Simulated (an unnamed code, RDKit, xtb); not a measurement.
# Solving GeSiNH6, step by step

Task: start from the formula GeSiNH6 (odd number of electrons), draw up candidate structures, narrow them down in stages, and characterise the one that lies lowest at 298.15 K.

The funnel: GFN2-xTB relaxations, single points with a density functional, relaxations at PBE-D3(BJ)/def2-SVP, harmonic vibrations, and a last energy at a higher level. All values are calculated.

5 further runs of the same task are left out: 5 set aside as unsound or not needed.

### Step 1. Drawing up candidates

All bonding patterns within simple valence rules are listed by program: one Lewis structure each, at most two rings and one unusual centre or charged pair. O–O, O–halogen and N–halogen bonds and N–N–N chains are not drawn. That gives 12 candidates.

| label | SMILES | spin |
| --- | --- | --- |
| c011 | [NH3+][GeH-][SiH2] | doublet |
| c261 | N[SiH2][GeH2] | doublet |
| c303 | [NH][GeH2][SiH3] | doublet |
| c474 | [SiH3][NH][GeH2] | doublet |
| c516 | [NH2][GeH][SiH3] | doublet |
| c592 | [SiH3][N][GeH3] | doublet |
| c644 | [NH2][GeH2][SiH2] | doublet |
| c734 | [SiH2-][NH2+][GeH2] | doublet |
| c785 | N[SiH][GeH3] | doublet |
| c881 | [NH][SiH2][GeH3] | doublet |
| c932 | [NH3+][SiH-][GeH2] | doublet |
| c969 | [SiH2][NH][GeH3] | doublet |

Candidates are built by distance geometry, with a force field where one applies, in up to four conformers (letters a to d). 10 starts with atoms placed at random are added, to find patterns that the rules miss.

### Step 2. First filter: tight binding

All 34 starts are relaxed the same way. One of them, c824 (atoms placed at random), in full:

start.xyz reads:

```xyz
9
c824
Ge    -0.175960    -0.632030     0.626250
N      1.138470     0.314030     1.956350
Si     0.178110     1.406260    -0.118710
H     -0.394400    -1.496340     1.596160
H     -1.079290     1.028340    -1.337840
H     -0.418640    -0.226350    -1.159740
H     -1.591740    -0.559830     1.587130
H      1.191590     0.738950    -0.400960
H      0.334490     1.856780    -1.391310
```

Command:

```bash
xtb start.xyz --gfn 2 --opt --uhf 1
```

The log of the run (excerpt; [...] marks lines left out):

```text
* xtb version 6.7.1
[...]
          :  # basis functions                  30          :
[...]
          :  # electrons                        19          :
[...]
          :  Hamiltonian                  GFN2-xTB          :
[...]
          :  net charge                          0          :
          :  unpaired electrons                  1          :
[...]
   *** convergence criteria satisfied after 29 iterations ***
[...]
   *** GEOMETRY OPTIMIZATION CONVERGED AFTER 35 ITERATIONS ***
[...]
   *** convergence criteria satisfied after 3 iterations ***
[...]
         ::                     SUMMARY                     ::
         :::::::::::::::::::::::::::::::::::::::::::::::::::::
         :: total energy              -9.577201312759 Eh    ::
         :: gradient norm              0.000218785854 Eh/a0 ::
         :: HOMO-LUMO gap              5.404882770678 eV    ::
         ::.................................................::
         :: SCC energy                -9.655707140975 Eh    ::
         :: -> isotropic ES            0.017772797756 Eh    ::
         :: -> anisotropic ES          0.003957281120 Eh    ::
         :: -> anisotropic XC          0.005075052140 Eh    ::
         :: -> dispersion             -0.004721762731 Eh    ::
         :: repulsion energy           0.078505828216 Eh    ::
         :: add. restraining           0.000000000000 Eh    ::
         :: total charge               0.000000000000 e     ::
         :::::::::::::::::::::::::::::::::::::::::::::::::::::
[...]
        10        1.4992           -0.3777840             -10.2800 (HOMO)
        11                         -0.1791582              -4.8751 (LUMO)
[...]
     #   Z          covCN         q      C6AA      α(0)
     1  32 Ge       3.660     0.148   169.017    23.352
     2   7 N        1.656    -0.325    29.039     7.952
     3  14 Si       3.583     0.460    99.362    19.161
     4   1 H        0.938    -0.011     3.259     2.822
     5   1 H        0.916    -0.083     4.990     3.494
     6   1 H        0.937    -0.012     3.269     2.827
     7   1 H        0.938    -0.011     3.258     2.822
     8   1 H        0.916    -0.083     4.992     3.494
     9   1 H        0.917    -0.083     4.993     3.495
[...]
     #   Z sym  total        # sym  WBO       # sym  WBO       # sym  WBO
 ---------------------------------------------------------------------------
     1  32 Ge   3.703 --     2 N    1.197     7 H    0.820     4 H    0.819
                             6 H    0.819
     2   7 N    2.647 --     1 Ge   1.197     3 Si   1.192
     3  14 Si   3.810 --     2 N    1.192     9 H    0.852     5 H    0.852
                             8 H    0.851
     4   1 H    0.967 --     1 Ge   0.819
     5   1 H    0.950 --     3 Si   0.852
     6   1 H    0.966 --     1 Ge   0.819
     7   1 H    0.967 --     1 Ge   0.820
     8   1 H    0.950 --     3 Si   0.851
     9   1 H    0.951 --     3 Si   0.852
 ---------------------------------------------------------------------------
[...]
molecular dipole:
                 x           y           z       tot (Debye)
 q only:        0.041       0.079      -0.069
   full:        0.029       0.043      -0.057       0.196
molecular quadrupole (traceless):
[...]
          | TOTAL ENERGY               -9.577201312759 Eh   |
          | GRADIENT NORM               0.000218785854 Eh/α |
          | HOMO-LUMO GAP               5.404882770678 eV   |
           -------------------------------------------------
[...]
```

### Step 3. The minima found

34 of the 34 relaxations converged; 14 ended on a minimum already found. 20 distinct structures remain:

| label | start | SMILES after | spin | energy (kcal/mol) | note |
| --- | --- | --- | --- | --- | --- |
| c474a | drawn | [SiH3][NH][GeH2] | doublet | 0.0 |  |
| c516b | drawn and random | [NH2][GeH][SiH3] | doublet | 7.1 |  |
| c261b | drawn | N[SiH2][GeH2] | doublet | 7.5 |  |
| c429 | random and drawn | [SiH2][NH][GeH3] | doublet | 17.1 |  |
| c969a | drawn | [SiH2][NH][GeH3] | doublet | 18.1 |  |
| c785a | drawn | N[SiH][GeH3] | doublet | 18.9 |  |
| c644b | drawn | [NH2][GeH2][SiH2] | doublet | 25.0 |  |
| c734a | drawn | [GeH2].[NH2][SiH2] ‡ | doublet | 25.5 | loosely bound |
| c734b | drawn | [GeH2].[NH2][SiH2] ‡ | doublet | 25.5 | loosely bound |
| c525 | random | [H][H].[SiH2][NH][GeH] | doublet | 25.5 | fell apart |
| c996 | random | [H][H].[SiH2][NH][GeH] | doublet | 26.1 | fell apart |
| c881a | drawn | [NH][SiH2][GeH3] | doublet | 26.6 |  |
| c824 | random and drawn | [SiH3][N][GeH3] | doublet | 27.0 |  |
| c011a | drawn | N.[SiH2][GeH] | doublet | 30.1 | fell apart |
| c766 | random | N[SiH2].[GeH2] | doublet | 30.8 | fell apart |
| c303a | drawn | [NH][GeH2][SiH3] | doublet | 38.2 |  |
| c810 | random | N[Si][GeH2].[H][H] | doublet | 38.4 | fell apart |
| c932a | drawn | [NH3][SiH][GeH2] ‡ | doublet | 39.9 |  |
| c507 | random | [NH2][GeH3][SiH] ‡ | doublet | 54.3 |  |
| c500 | random | [H][H].[NH2][GeH2][Si] | doublet | 68.0 | fell apart |

‡ marks the bonded skeleton alone, with all bonds drawn single: no Lewis structure was assigned that passes a check against the bond lengths.

GFN2-xTB has no spin polarisation, so it can't rank spin states and is rough for open shells.

### Step 4. Second filter: single points

A choice of the minima (the low ones first, few conformers of a pattern, up to a cap) and the lowest that fell apart get a single point at r2SCAN-D4/def2-SVP on the tight-binding geometry, and one at HF/STO-3G for comparison. The first, c474a:

input.yaml reads:

```yaml
crystal:
  periodic: [false, false, false]
  atoms:
    - {symbol: Ge, position_ang: [-1.082966, -0.188783, 1.189511]}
    - {symbol: "N", position_ang: [-0.287130, 1.235000, 0.322136]}
    - {symbol: Si, position_ang: [-0.411451, 2.936426, 0.641220]}
    - {symbol: H, position_ang: [-1.598282, 3.154613, 1.467535]}
    - {symbol: H, position_ang: [-0.524093, 3.617815, -0.651110]}
    - {symbol: H, position_ang: [0.799011, 3.357161, 1.353770]}
    - {symbol: H, position_ang: [0.054911, 1.010276, -0.599902]}
    - {symbol: H, position_ang: [0.046961, -1.258095, 0.916407]}
    - {symbol: H, position_ang: [-0.789255, 0.258285, 2.663105]}
basis:
  gaussian: {orbitals: def2-SVP}
magnetization: {spin_polarized: true, initial_magnetization: 1}
hamiltonian: {xc: r2scan, dispersion: d4}
scf: {lower_state_search: "off"}
output: {orbitals: {seedname: orbitals}}
```

Command:

```bash
dft run input.yaml --threads 2 --pin off --max-ram 4350MiB --events-out events.jsonl --progress --plain --runs-dir runs
```

The log of the run (excerpt; [...] marks lines left out):

```text
Warning: RAYON_NUM_THREADS=2 ignored (pool sized by the plan → 2); use --threads N
Functional definition: r2SCAN
  name "r2SCAN"
[...]
1067 factors; their error is unknown
[...]
mean field -65970.33251446 eV, -2424.3650036091 hartree, gradient 7.7e-6 eV, S^2 0.753698; 0 other end points of the search recorded, 0 dependent functions left out
reference -65970.33252659 eV, -2424.3650040547 hartree; 30, 29 occupied and 64, 65 virtual orbitals, 1067 factors
Total energy: -65970.37572786 eV, -2424.3665916723 hartree
Checks for a lower state left out: stability, starts, cluster_reference, orbital_swaps, neighbouring_geometries, increment
```

It took 2.8 s on 2 threads of Intel Xeon Platinum 8259CL at 2.50GHz (Skylake/Cascade Lake), shared host.

Relative energies in kcal/mol, each column from its lowest structure that stays in one piece:

| label | SMILES | spin | GFN2-xTB | HF/STO-3G | r2SCAN-D4/def2-SVP |
| --- | --- | --- | --- | --- | --- |
| c474a | [SiH3][NH][GeH2] | doublet | 0.0 | 9.7 | 0.0 |
| c261b | N[SiH2][GeH2] | doublet | 7.5 | 13.2 | 0.6 |
| c785a | N[SiH][GeH3] | doublet | 18.9 | 3.4 | 2.4 |
| c516b | [NH2][GeH][SiH3] | doublet | 7.1 | 12.2 | 3.2 |
| c429 | [SiH2][NH][GeH3] | doublet | 17.1 | 0.0 | 4.9 |
| c969a | [SiH2][NH][GeH3] | doublet | 18.1 | 1.3 | 5.7 |
| c525 | [H][H].[SiH2][NH][GeH] | doublet | 25.5 | 70.8 | 31.1 |

### Step 5. Relaxing the best candidates

6 candidates are relaxed at PBE-D3(BJ)/def2-SVP (chosen among the lowest in one piece). The first, c474a:

input.yaml: that of step 4 with these lines changed.

```diff
@@ -13,6 +13,11 @@
 basis:
-  gaussian: {orbitals: def2-SVP}
-magnetization: {spin_polarized: true, initial_magnetization: 1}
-hamiltonian: {xc: r2scan, dispersion: d4}
-scf: {lower_state_search: "off"}
-output: {orbitals: {seedname: orbitals}}
+  gaussian:
+    orbitals: def2-SVP
+hamiltonian:
+  xc: {name: PBE}
+  dispersion: d3bj
+relax:
+  f_tol: 0.003
+magnetization:
+  spin_polarized: true
+  initial_magnetization: 1
```

Command:

```bash
dft run input.yaml --threads 2 --pin off --max-ram 4350MiB --events-out events.jsonl --progress --plain --runs-dir runs
```

The log of the run (excerpt; [...] marks lines left out):

```text
Warning: RAYON_NUM_THREADS=2 ignored (pool sized by the plan → 2); use --threads N
[...]
Functional definition: PBE
  name "PBE"
[...]
1067 factors; their error is unknown
[...]
mean field -65957.18447797 eV, -2423.8818221800 hartree, gradient 2.5e-5 eV, S^2 0.751576; 0 other end points of the search recorded, 0 dependent functions left out
[...]
reference -65957.18451553 eV, -2423.8818235604 hartree; 30, 29 occupied and 64, 65 virtual orbitals, 1067 factors
relax step   1: F+E_penalty+E_count = -65957.36782448 eV  Δ(F+E_penalty+E_count) = +0.000e0 eV  max|allowed force component| = 7.016e-1 eV/Å  Δτ_max = 0.0000 Å  (30 SCF iters, accepted)
[...]
relax step   6: F+E_penalty+E_count = -65957.56109389 eV  Δ(F+E_penalty+E_count) = -2.239e-3 eV  max|allowed force component| = 1.103e-1 eV/Å  Δτ_max = 0.0994 Å  (29 SCF iters, accepted)
[...]
Total energy: -65957.57790994 eV, -2423.8962805382 hartree
Atom 0 at    -1.066821    -0.200173     0.997454 Å, force     0.000125     0.001454     0.000543 eV/Å
Atom 1 at    -0.040314     1.237234     0.390087 Å, force    -0.000721    -0.001203     0.000180 eV/Å
Atom 2 at    -0.358876     2.948333     0.638228 Å, force     0.000199    -0.002572    -0.000441 eV/Å
Atom 3 at    -1.144057     3.067964     1.912900 Å, force     0.000120     0.000517     0.000253 eV/Å
Atom 4 at    -1.145784     3.594442    -0.476392 Å, force     0.000366     0.000705     0.000121 eV/Å
Atom 5 at     0.944205     3.694744     0.758819 Å, force    -0.000485     0.000481     0.000024 eV/Å
Atom 6 at     0.570040     0.999813    -0.400736 Å, force     0.000555     0.000894    -0.000841 eV/Å
Atom 7 at    -0.078475    -1.422738     1.024269 Å, force     0.000451    -0.000029    -0.000036 eV/Å
Atom 8 at    -1.472212     0.203080     2.458044 Å, force    -0.000610    -0.000246     0.000197 eV/Å
Dipole moment:     0.109747    -0.008154    -0.155558 e Å
```

Run time: 48 s. Hardware: 2 threads of Intel Xeon Platinum 8259CL at 2.50GHz (Skylake/Cascade Lake), shared host.

Energy change by step (eV): 0.0000, -0.1624, -0.1874, -0.1893, -0.1910, -0.1933, -0.1945, -0.1963, -0.1990, -0.2023, -0.2040, -0.2057, -0.2075, -0.2089, -0.2096, -0.2098, -0.2100, -0.2100, -0.2100, -0.2100.

After the run. Bond lengths: Ge1–N2 1.868 Å, N2–Si3 1.758 Å, Si3–H4 1.502 Å, Si3–H5 1.510 Å, Si3–H6 1.507 Å, N2–H7 1.027 Å, Ge1–H8 1.572 Å, Ge1–H9 1.569 Å. Some angles: Ge1–N2–Si3 127.1°, Ge1–N2–H7 113.5°, Si3–N2–H7 116.2°, N2–Ge1–H8 105.0°, N2–Ge1–H9 104.3°, N2–Si3–H4 107.0°, N2–Si3–H5 114.0°, N2–Si3–H6 109.7°, H8–Ge1–H9 110.3°, H4–Si3–H5 108.7°.

### Step 6. The relaxed candidates

| label | spin | r2SCAN-D4/def2-SVP (kcal/mol) | PBE-D3(BJ)/def2-SVP, relaxed (kcal/mol) | time | note |
| --- | --- | --- | --- | --- | --- |
| c261b | doublet | 0.6 | 0.0 | 28 s |  |
| c474a | doublet | 0.0 | 1.8 | 48 s |  |
| c785a | doublet | 2.4 | 1.9 | 46 s |  |
| c516b | doublet | 3.2 | 3.6 | 32 s |  |
| c969a | doublet | 5.7 | 8.7 | 63 s | same minimum as c429 |
| c429 | doublet | 4.9 | 8.7 | 37 s |  |

c261b: Bond lengths: Ge1–Si3 2.387 Å, N2–Si3 1.748 Å, N2–H4 1.024 Å, N2–H5 1.024 Å, Si3–H6 1.516 Å, Si3–H7 1.508 Å, Ge1–H8 1.559 Å, Ge1–H9 1.559 Å. Some angles: Ge1–Si3–N2 106.6°, Ge1–Si3–H6 106.0°, Ge1–Si3–H7 113.3°, N2–Si3–H6 117.9°, N2–Si3–H7 106.2°, Si3–Ge1–H8 115.2°, Si3–Ge1–H9 115.9°, Si3–N2–H4 118.2°, Si3–N2–H5 118.1°, H6–Si3–H7 107.1°.

c474a: Bond lengths: Ge1–N2 1.868 Å, N2–Si3 1.758 Å, Si3–H4 1.502 Å, Si3–H5 1.510 Å, Si3–H6 1.507 Å, N2–H7 1.027 Å, Ge1–H8 1.572 Å, Ge1–H9 1.569 Å. Some angles: Ge1–N2–Si3 127.1°, Ge1–N2–H7 113.5°, Si3–N2–H7 116.2°, N2–Ge1–H8 105.0°, N2–Ge1–H9 104.3°, N2–Si3–H4 107.0°, N2–Si3–H5 114.0°, N2–Si3–H6 109.7°, H8–Ge1–H9 110.3°, H4–Si3–H5 108.7°.

c785a: Bond lengths: Ge1–Si3 2.404 Å, N2–Si3 1.758 Å, N2–H4 1.024 Å, N2–H5 1.024 Å, Si3–H6 1.516 Å, Ge1–H7 1.556 Å, Ge1–H8 1.553 Å, Ge1–H9 1.558 Å. Some angles: Ge1–Si3–N2 107.5°, Ge1–Si3–H6 110.8°, N2–Si3–H6 104.6°, Si3–Ge1–H7 109.1°, Si3–Ge1–H8 110.4°, Si3–Ge1–H9 114.0°, Si3–N2–H4 119.7°, Si3–N2–H5 119.5°, H7–Ge1–H8 107.5°, H7–Ge1–H9 107.4°.

c516b: Bond lengths: Ge1–N2 1.869 Å, Ge1–Si3 2.417 Å, N2–H4 1.026 Å, N2–H5 1.026 Å, Ge1–H6 1.573 Å, Si3–H7 1.509 Å, Si3–H8 1.506 Å, Si3–H9 1.507 Å. Some angles: N2–Ge1–Si3 105.1°, Ge1–N2–H4 116.1°, Ge1–N2–H5 116.4°, N2–Ge1–H6 102.4°, Si3–Ge1–H6 110.9°, Ge1–Si3–H7 114.1°, Ge1–Si3–H8 109.0°, Ge1–Si3–H9 108.4°, H4–N2–H5 109.1°, H7–Si3–H8 108.7°.

### Step 7. Are they minima? Harmonic frequencies

The lowest few in one piece go on as finalists (c429 drops out). Harmonic vibrations at PBE-D3(BJ)/def2-SVP test each finalist and give the zero-point energy and the thermal terms. The first, c261b:

input.yaml reads:

```yaml
crystal:
  periodic: [false, false, false]
  atoms:
    - {symbol: Ge, position_ang: [-0.094759, 0.106476, 1.814724]}
    - {symbol: "N", position_ang: [-0.970483, 3.191490, 0.889808]}
    - {symbol: Si, position_ang: [-0.308712, 1.770222, 0.116474]}
    - {symbol: H, position_ang: [-0.468566, 3.584151, 1.690739]}
    - {symbol: H, position_ang: [-1.324651, 3.944028, 0.292382]}
    - {symbol: H, position_ang: [1.057864, 1.885046, -0.529166]}
    - {symbol: H, position_ang: [-1.282279, 1.390096, -0.970663]}
    - {symbol: H, position_ang: [0.818453, -1.102833, 1.447381]}
    - {symbol: H, position_ang: [-1.430674, -0.436729, 2.406443]}
basis:
  gaussian: {orbitals: def2-SVP}
magnetization: {spin_polarized: true, initial_magnetization: 1}
hamiltonian: {xc: {name: PBE}, dispersion: d3bj}
scf: {lower_state_search: off}
phonons: {}
```

Command:

```bash
dft run input.yaml --threads 2 --pin off --max-ram 4350MiB --events-out events.jsonl --progress --plain --runs-dir runs
```

The log of the run (excerpt; [...] marks lines left out):

```text
Warning: RAYON_NUM_THREADS=2 ignored (pool sized by the plan → 2); use --threads N
[... 2 set-up lines as earlier in the session ...]
[...]
1067 factors; their error is unknown
[...]
mean field -65957.48070723 eV, -2423.8927084045 hartree, gradient 3.2e-6 eV, S^2 0.752195; 0 other end points of the search recorded, 0 dependent functions left out
[...]
reference -65957.48074645 eV, -2423.8927098457 hartree; 30, 29 occupied and 64, 65 virtual orbitals, 1067 factors
[...]
1067 factors; their error is unknown
mean field -65957.48065851 eV, -2423.8927066140 hartree, gradient 1.5e-6 eV, S^2 0.752192; 0 other end points of the search recorded, 0 dependent functions left out
[...]
reference -65957.48069772 eV, -2423.8927080550 hartree; 30, 29 occupied and 64, 65 virtual orbitals, 1067 factors
[...]
1067 factors; their error is unknown
[...]
Atom 2 at    -0.308712     1.770222     0.116474 Å, force    -0.000550     0.000432     0.000796 eV/Å
Atom 3 at    -0.468566     3.584151     1.690739 Å, force     0.000743    -0.000103     0.000324 eV/Å
Atom 4 at    -1.324651     3.944028     0.292382 Å, force     0.000200     0.000159     0.000207 eV/Å
Atom 5 at     1.057864     1.885046    -0.529166 Å, force     0.000232    -0.000028     0.000027 eV/Å
Atom 6 at    -1.282279     1.390096    -0.970663 Å, force     0.000016    -0.000235    -0.000096 eV/Å
Atom 7 at     0.818453    -1.102833     1.447381 Å, force     0.000190     0.000150    -0.000044 eV/Å
Atom 8 at    -1.430674    -0.436729     2.406443 Å, force    -0.001102    -0.000554     0.000479 eV/Å
Dipole moment:     0.013260     0.362917    -0.025822 e Å
Vibrations: 109.69 142.15 228.44 324.08 361.23 411.95 432.52 539.25 644.76 765.96 805.61 831.68 886.52 932.59 1490.87 2024.14 2054.51 2092.93 2140.59 3477.16 3574.51 cm⁻¹, zero-point energy 1.504618 eV
Checks for a lower state left out: stability, starts, cluster_reference, orbital_swaps, neighbouring_geometries, increment
```

It took 74 s on 2 threads of Intel Xeon Platinum 8259CL at 2.50GHz (Skylake/Cascade Lake), shared host.

### Step 8. Zero-point energy and free-energy terms

At 298.15 K and 1 atm, ideal gas, rigid rotor and harmonic oscillator:

| label | SMILES | spin | point group | lowest mode (cm⁻¹) | zero-point (kcal/mol) | G − E (kcal/mol) |
| --- | --- | --- | --- | --- | --- | --- |
| c261b | N[SiH2][GeH2] | doublet | C1 | 110 | 34.7 | 14.8 |
| c474a | [SiH3][NH][GeH2] | doublet | C1 | 75 | 33.4 | 13.5 |
| c785a | N[SiH][GeH3] | doublet | C1 | 86 | 34.6 | 14.6 |
| c516b | [NH2][GeH][SiH3] | doublet | C1 | 84 | 34.8 | 14.8 |

Chiral structures get −RT ln 2 for their mirror image.

### Step 9. The final energy

Single points at CCSD(T)/def2-SVP + MP2/def2-TZVPP - MP2/def2-SVP on the refined geometries decide the order.

c261b, CCSD(T)/def2-SVP:

input.yaml: that of step 7 with these lines changed.

```diff
@@ -4,3 +4,3 @@
     - {symbol: Ge, position_ang: [-0.094759, 0.106476, 1.814724]}
-    - {symbol: "N", position_ang: [-0.970483, 3.191490, 0.889808]}
+    - {symbol: N, position_ang: [-0.970483, 3.191490, 0.889808]}
     - {symbol: Si, position_ang: [-0.308712, 1.770222, 0.116474]}
@@ -15,4 +15,3 @@
 magnetization: {spin_polarized: true, initial_magnetization: 1}
-hamiltonian: {xc: {name: PBE}, dispersion: d3bj}
-scf: {lower_state_search: off}
-phonons: {}
+correlation: {method: ccsd_t, frozen_orbitals: {H: 0, Ge: 9, "N": 1, Si: 5}}
+scf: {omitted_lower_state_checks: [cluster_reference]}
```

Command:

```bash
dft run input.yaml --threads 2 --pin off --max-ram 4350MiB --events-out events.jsonl --progress --plain --runs-dir runs
```

The log of the run (excerpt; [...] marks lines left out):

```text
Warning: RAYON_NUM_THREADS=2 ignored (pool sized by the plan → 2); use --threads N
Functional definition: HF
  name "HF"
[...]
936 factors; integrals over basis functions are off by at most 1.2e-3 eV
[...]
mean field -65901.49514172 eV, -2421.8352768202 hartree, gradient 9.1e-6 eV, S^2 0.758093; 0 other end points of the search recorded, 0 dependent functions left out
15 core orbitals not correlated: weight in the atoms' cores, before any rotation towards them, 1.000 or more for the frozen orbitals, at most 0.000 for the correlated occupied ones
reference -65901.49514172 eV, -2421.8352768202 hartree; 15, 14 occupied and 64, 65 virtual orbitals, 936 factors
second order -13.33692665 eV of doubles, -0.00000000 eV of singles
cycle   1  -13.81138413 eV  change   -4.7e-1 eV  update   9.0e-2
[...]
cycle  10  -14.35664416 eV  change    1.8e-5 eV  update   2.8e-5
perturbative correction -0.38629418 eV, -0.0141960492 hartree
Total energy: -65916.23808006 eV, -2422.3770698112 hartree
Checks for a lower state left out: cluster_reference
```

Run time: 15 s. Hardware: 2 threads of Intel Xeon Platinum 8259CL at 2.50GHz (Skylake/Cascade Lake), shared host; peak memory 0.66 GiB.

(Continued in part 2 of 2.)
